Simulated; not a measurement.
# C₃H₅BrO, SMILES OC=CCBr: vertical energies of changing the electron count

With the program's Python interface.

Interactive session:
```pycon
>>> import dft as az
>>> def total_energy(molecule, charge=0, unpaired=0):
...     calc = (
...         molecule.calculation()
...         .basis(gaussian="def2-SVPD")
...         .functional("HF")
...     )
...     if charge:
...         calc = calc.charge(charge)
...     if unpaired:
...         calc = calc.spin("collinear", total=unpaired)
...     report = calc.run().report
...     if report["published_state_doubts"]:
...         print("  doubts:", report["published_state_doubts"])
...     return report["free_energy_ev"]
...
>>> GEOMETRY = """
... O    -0.82090    0.80590    1.39890
... C     0.31420    0.87230    0.71360
... C     0.59300    0.00410   -0.26290
... C    -0.18940   -1.08720   -0.72380
... Br   -0.53680   -0.88390   -2.65280
... H    -0.89140    1.62640    1.99490
... H     1.01510    1.66560    1.03900
... H     1.63910    0.09980   -0.73110
... H    -1.25020   -1.08180   -0.21740
... H     0.21060   -2.07220   -0.55540
... """
>>> system = az.Crystal.molecule()
>>> for line in GEOMETRY.strip().splitlines():
...     symbol, *xyz = line.split()
...     system = system.atom(symbol, [float(v) for v in xyz])
...
>>> # delta-SCF style differences, no relaxation
>>> parent = total_energy(system, 0, 0)

>>> cation = total_energy(system, 1, 1)
>>> print(f"E(N)   = {parent:.5f} eV")
E(N)   = -75193.30362 eV
>>> print(f"E(N-1) = {cation:.5f} eV  (1 unpaired)")
E(N-1) = -75185.38562 eV  (1 unpaired)
>>> print(f"vertical ionisation energy {cation - parent:.3f} eV")
vertical ionisation energy 7.918 eV
>>> anion = total_energy(system, -1, 1)
>>> print(f"E(N+1) = {anion:.5f} eV  (1 unpaired)")
E(N+1) = -75191.67823 eV  (1 unpaired)
>>> print(f"vertical electron affinity {parent - anion:.3f} eV" + ("" if anion < parent else " (unbound in this basis)"))
vertical electron affinity -1.625 eV (unbound in this basis)
>>> print(f"fundamental gap IP - EA = {cation + anion - 2 * parent:.3f} eV")
fundamental gap IP - EA = 9.543 eV
```

At this unrelaxed geometry removing an electron costs 7.92 eV and an added one is unbound in this basis (by 1.63 eV).

Caveats:
- Total energies depend on the basis set; only differences at equal settings carry meaning.
- The geometry is a force-field or estimated start, not a minimum of this method, and the basis set is short of its limit. All parts are taken at fixed geometry, without zero-point energy. At an unrelaxed start these energies can be a whole eV from those at the minimum, and a small affinity can change sign.
- Hartree-Fock leaves correlation out, so bond, atomisation and ionisation energies come out well too low.
- A negative electron affinity means that the anion is unbound here; its size hangs on the basis and tends to about zero as the basis grows, and so does its part in any gap built on it.
- It ran for 71 s on 1 thread of Arm Neoverse V2 (shared host), peak memory 0.89 GiB.

(Lines on the test bed's own set-up are left out of the output.)
